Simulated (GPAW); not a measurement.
Input of a GPAW 26.7.0 run:

File run.py:

```python
from ase import Atoms
from ase.dft.bandgap import bandgap
from ase.io import write
from ase.units import GPa
from gpaw import GPAW, PW, setup_paths

setup_paths.insert(0, '.')

atoms = Atoms(['Se', 'Se', 'Ti', 'Ti'],
              cell=[[4.178357, 0.0, 0.0],
                    [0.0, 4.178357, 0.0],
                    [0.0, 0.0, 5.984423]],
              scaled_positions=[[0.002987, 0.50395, 0.760976],
                                [0.492744, -0.004748, 0.236949],
                                [-0.001624, -0.000186, 0.003863],
                                [0.500825, 0.502985, 0.005702]],
              pbc=True)

calc = GPAW(mode=PW(600),
            xc='PBEsol',
            kpts={'size': (7, 7, 5), 'gamma': True},
            occupations={'name': 'fermi-dirac', 'width': 0.05},
            nbands=34,
            convergence={'density': 1e-05, 'energy': 1e-05},
            maxiter=150,
            txt='gpaw.txt')
atoms.calc = calc
energy = atoms.get_potential_energy()
forces = atoms.get_forces()
stress = atoms.get_stress()
calc.write('gs.gpw')
write('result.traj', atoms)
print(f'Energy: {energy:.6f} eV')
print('Forces (eV/A):')
print(forces.round(4))
print('Stress (GPa):', (stress / GPa).round(3))
print('Fermi level:', round(calc.get_fermi_level(), 4), 'eV')
print(f'Gap: {bandgap(calc)[0]:.4f} eV, direct: {bandgap(calc, direct=True)[0]:.4f} eV')
```

Potentials or basis: PAW data sets generated in the run's folder for this functional, pw.

Run with:

```bash
$ gpaw-setup -f PBEsol Se Ti
$ OMP_NUM_THREADS=1 python run.py
```

Problem. Estimate the largest force.

Solution. 0.525 eV/Å.

Problem. Estimate the band gap on the k mesh.

Solution. None (metal or under the smearing width).

Forces in eV/Å, atoms in the order of the input:
```
Se  -0.079 -0.125  0.504
Se   0.216  0.285  0.079
Ti  -0.145  0.146 -0.252
Ti   0.008 -0.307 -0.331
```

Time and hardware: the PBEsol single point behind this (4 atoms in its input) needed 4.3 min of wall time on one thread of Arm Neoverse V2. The host was shared with other jobs.
